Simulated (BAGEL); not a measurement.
# ZnH2S (SMILES [SH][ZnH]): HF/STO-3G (density fitting with qzvpp-jkfit)

What is the energy change on altering one bond length of ZnH2S at HF/STO-3G (density fitting with qzvpp-jkfit)? 

Program for the calculation: BAGEL 1.2.2.

23 further runs of the same task are left out: 5 that didn't finish, 18 set aside as unsound or not needed.

### Step 1. The structure to begin with

ZnH2S: 4 atoms, total charge 0, spin state singlet. As SMILES, `[SH][ZnH]`. The coordinates come from a PBE0-D4/def2-TZVP relaxation.

Bond lengths: S1–Zn2 2.172 Å, S1–H3 1.345 Å, Zn2–H4 1.532 Å. Angles: S1–Zn2–H4 179.1°, Zn2–S1–H3 92.7°.

### Step 2. A single-point energy at HF/STO-3G (density fitting with qzvpp-jkfit)

calc.json reads:

```json
{ "bagel": [

{
  "title": "molecule",
  "basis": "sto-3g",
  "df_basis": "qzvpp-jkfit",
  "angstrom": "true",
  "geometry": [
    { "atom": "S", "xyz": [   -0.078900,   -1.468800,    0.308900 ] },
    { "atom": "Zn", "xyz": [   -0.340600,    0.563600,   -0.412000 ] },
    { "atom": "H", "xyz": [    1.019100,   -1.144800,    1.014800 ] },
    { "atom": "H", "xyz": [   -0.544000,    1.989700,   -0.932000 ] }
  ]
},
{
  "title": "hf"
},
{
  "title": "print",
  "file": "orbitals.molden",
  "orbitals": "true"
}

]}
```

Command:

```bash
$ BAGEL_NUM_THREADS=1 BAGEL calc.json > calc.out
```

The program printed:

```text
* using 1 threads per process

  ===============================================================
  ===============================================================

  *** Geometry ***

  { "atom" : "S", "xyz" : [     -0.149099,     -2.775630,      0.583736 ] },
  { "atom" : "Zn", "xyz" : [     -0.643641,      1.065050,     -0.778567 ] },
  { "atom" : "H", "xyz" : [      1.925820,     -2.163358,      1.917694 ] },
  { "atom" : "H", "xyz" : [     -1.028011,      3.759988,     -1.761225 ] },

  Number of auxiliary basis functions:      428

  Since a DF basis is specified, we compute 2- and 3-index integrals:
    o Being stored without compression. Storage requirement is 0.003 GB

  Number of basis functions:       29
  Number of electrons      :       48

    * METHOD: MOLECULE                             0.13

  *** RHF ***

  === Nuclear Repulsion ===
   142.0954233972

      * DIIS with orbital gradients will be used.

  === RHF iteration (sto-3g) ===
      0      -2134.80981764          0.12008723           0.02
      1      -2141.20927187          0.10025600           0.02
      2      -2150.07396530          0.05647362           0.01
      3      -2151.09509442          0.02844408           0.01
      4      -2151.14646475          0.02689728           0.01
      5      -2151.14118167          0.02746413           0.02
      6      -2151.43705593          0.02013644           0.02
      7      -2151.49904656          0.00595451           0.02
      8      -2151.50729752          0.00102846           0.02
      9      -2151.50811976          0.00050746           0.02
     10      -2151.50839906          0.00022178           0.02
     11      -2151.50846717          0.00015286           0.02
     12      -2151.50850952          0.00012249           0.02
     13      -2151.50857113          0.00007900           0.01
     14      -2151.50860337          0.00004926           0.02
     15      -2151.50861756          0.00003315           0.01
     16      -2151.50862193          0.00002599           0.01
     17      -2151.50862437          0.00002089           0.01
     18      -2151.50862718          0.00001177           0.01
     19      -2151.50862760          0.00000634           0.01
     20      -2151.50862766          0.00000401           0.02
     21      -2151.50862767          0.00000264           0.02
     22      -2151.50862768          0.00000179           0.02
     23      -2151.50862769          0.00000125           0.01
     24      -2151.50862769          0.00000096           0.02
     25      -2151.50862770          0.00000041           0.02
     26      -2151.50862770          0.00000022           0.01
     27      -2151.50862770          0.00000017           0.01
     28      -2151.50862770          0.00000011           0.01
     29      -2151.50862770          0.00000007           0.02
     30      -2151.50862770          0.00000004           0.02
     31      -2151.50862770          0.00000003           0.02
     32      -2151.50862770          0.00000002           0.02
     33      -2151.50862770          0.00000001           0.02
     34      -2151.50862770          0.00000001           0.01
    * SCF iteration converged.

    * Permanent dipole moment:
           (    0.083739,    -0.361056,     0.154538) a.u.

    * METHOD: HF                                   0.66

    * METHOD: PRINT                                0.00

  ===============================================================
```

Wall time 1.5 s (1 thread of Intel Xeon Platinum 8488C (Sapphire Rapids), shared host); peak memory 0.08 GiB.

### Step 3. The distorted shape

input.json reads:

```json
{ "bagel" : [

{
  "title" : "molecule",
  "basis" : "sto-3g",
  "df_basis" : "qzvpp-jkfit",
  "angstrom" : "true",
  "geometry" : [
    { "atom" : "S", "xyz" : [   -0.957300,   -1.728000,   -0.255820 ] },
    { "atom" : "Zn", "xyz" : [   -1.219000,    0.304400,   -0.976720 ] },
    { "atom" : "H", "xyz" : [    1.019100,   -1.144800,    1.014800 ] },
    { "atom" : "H", "xyz" : [   -1.422400,    1.730500,   -1.496720 ] }
  ]
},
{ "title" : "hf" },
{ "title" : "print", "file" : "orbitals.molden", "orbitals" : "true" }

]}
```

Command:

```bash
$ BAGEL_NUM_THREADS=1 BAGEL input.json > input.out
```

The program printed:

```text
* using 1 threads per process

  ===============================================================
  ===============================================================

  *** Geometry ***

  { "atom" : "S", "xyz" : [     -1.809035,     -3.265447,     -0.483430 ] },
  { "atom" : "Zn", "xyz" : [     -2.303576,      0.575233,     -1.845733 ] },
  { "atom" : "H", "xyz" : [      1.925820,     -2.163358,      1.917694 ] },
  { "atom" : "H", "xyz" : [     -2.687946,      3.270171,     -2.828391 ] },

  Number of auxiliary basis functions:      428

  Since a DF basis is specified, we compute 2- and 3-index integrals:
    o Being stored without compression. Storage requirement is 0.003 GB

  Number of basis functions:       29
  Number of electrons      :       48

    * METHOD: MOLECULE                             0.13

  *** RHF ***

  === Nuclear Repulsion ===
   137.9660047941

      * DIIS with orbital gradients will be used.

  === RHF iteration (sto-3g) ===
      0      -2135.30954540          0.11724923           0.02
      1      -2142.45926088          0.08582042           0.02
      2      -2148.99323165          0.04693382           0.02
      3      -2150.41080394          0.04140375           0.02
      4      -2150.64705385          0.03825758           0.02
      5      -2150.71083920          0.03446600           0.02
      6      -2136.60037474          0.14457332           0.01
      7      -2150.87522882          0.03014675           0.01
      8      -2151.05219511          0.02361004           0.02
      9      -2151.10725671          0.02106650           0.01
     10      -2151.10033366          0.02223246           0.01
     11      -2151.09344469          0.02184544           0.02
     12      -2151.26212472          0.00565141           0.02
     13      -2151.27580222          0.00330727           0.02
     14      -2151.28699907          0.00155488           0.02
     15      -2151.28970507          0.00106914           0.02
[... 36 lines of this table left out ...]
     52      -2151.29628968          0.00000006           0.02
     53      -2151.29628968          0.00000005           0.02
     54      -2151.29628968          0.00000004           0.02
     55      -2151.29628968          0.00000004           0.01
     56      -2151.29628968          0.00000003           0.02
     57      -2151.29628968          0.00000002           0.02
     58      -2151.29628968          0.00000001           0.02
     59      -2151.29628968          0.00000001           0.02
    * SCF iteration converged.

    * Permanent dipole moment:
           (    0.098563,    -0.797915,     0.279806) a.u.

    * METHOD: HF                                   1.02

    * METHOD: PRINT                                0.00

  ===============================================================
```

Wall time 1.9 s (1 thread of Intel Xeon Platinum 8488C (Sapphire Rapids), shared host); peak memory 0.08 GiB.

### Step 4. Results

At HF/STO-3G (density fitting with qzvpp-jkfit):

| quantity | value |
| --- | --- |
| first shape: total energy | -2151.50863 Eh |
| first shape: dipole moment | 1.02 D |
| first shape: HOMO energy | -2.74 eV |
| first shape: LUMO energy | 5.44 eV |
| first shape: HOMO–LUMO gap | 8.18 eV |
| distorted shape: total energy | -2151.29629 Eh |
| distorted shape: dipole moment | 2.16 D |
| distorted shape: HOMO energy | -3.00 eV |
| distorted shape: LUMO energy | 3.47 eV |
| distorted shape: HOMO–LUMO gap | 6.48 eV |
| energy change with the S1–H3 bond stretched from 1.345 to 2.421 Å | 5.778 eV |

One bond (distorted shape) is far stretched, which a spin-restricted single reference describes badly; a broken-symmetry solution may lie lower. With the S1–H3 bond stretched from 1.345 to 2.421 Å the energy rises by 5.78 eV (557 kJ/mol). The first shape isn't relaxed at this level, so the change isn't measured from a minimum. A restricted reference can't describe the breaking bond well at this length. The minimal basis adds a large error of its own.
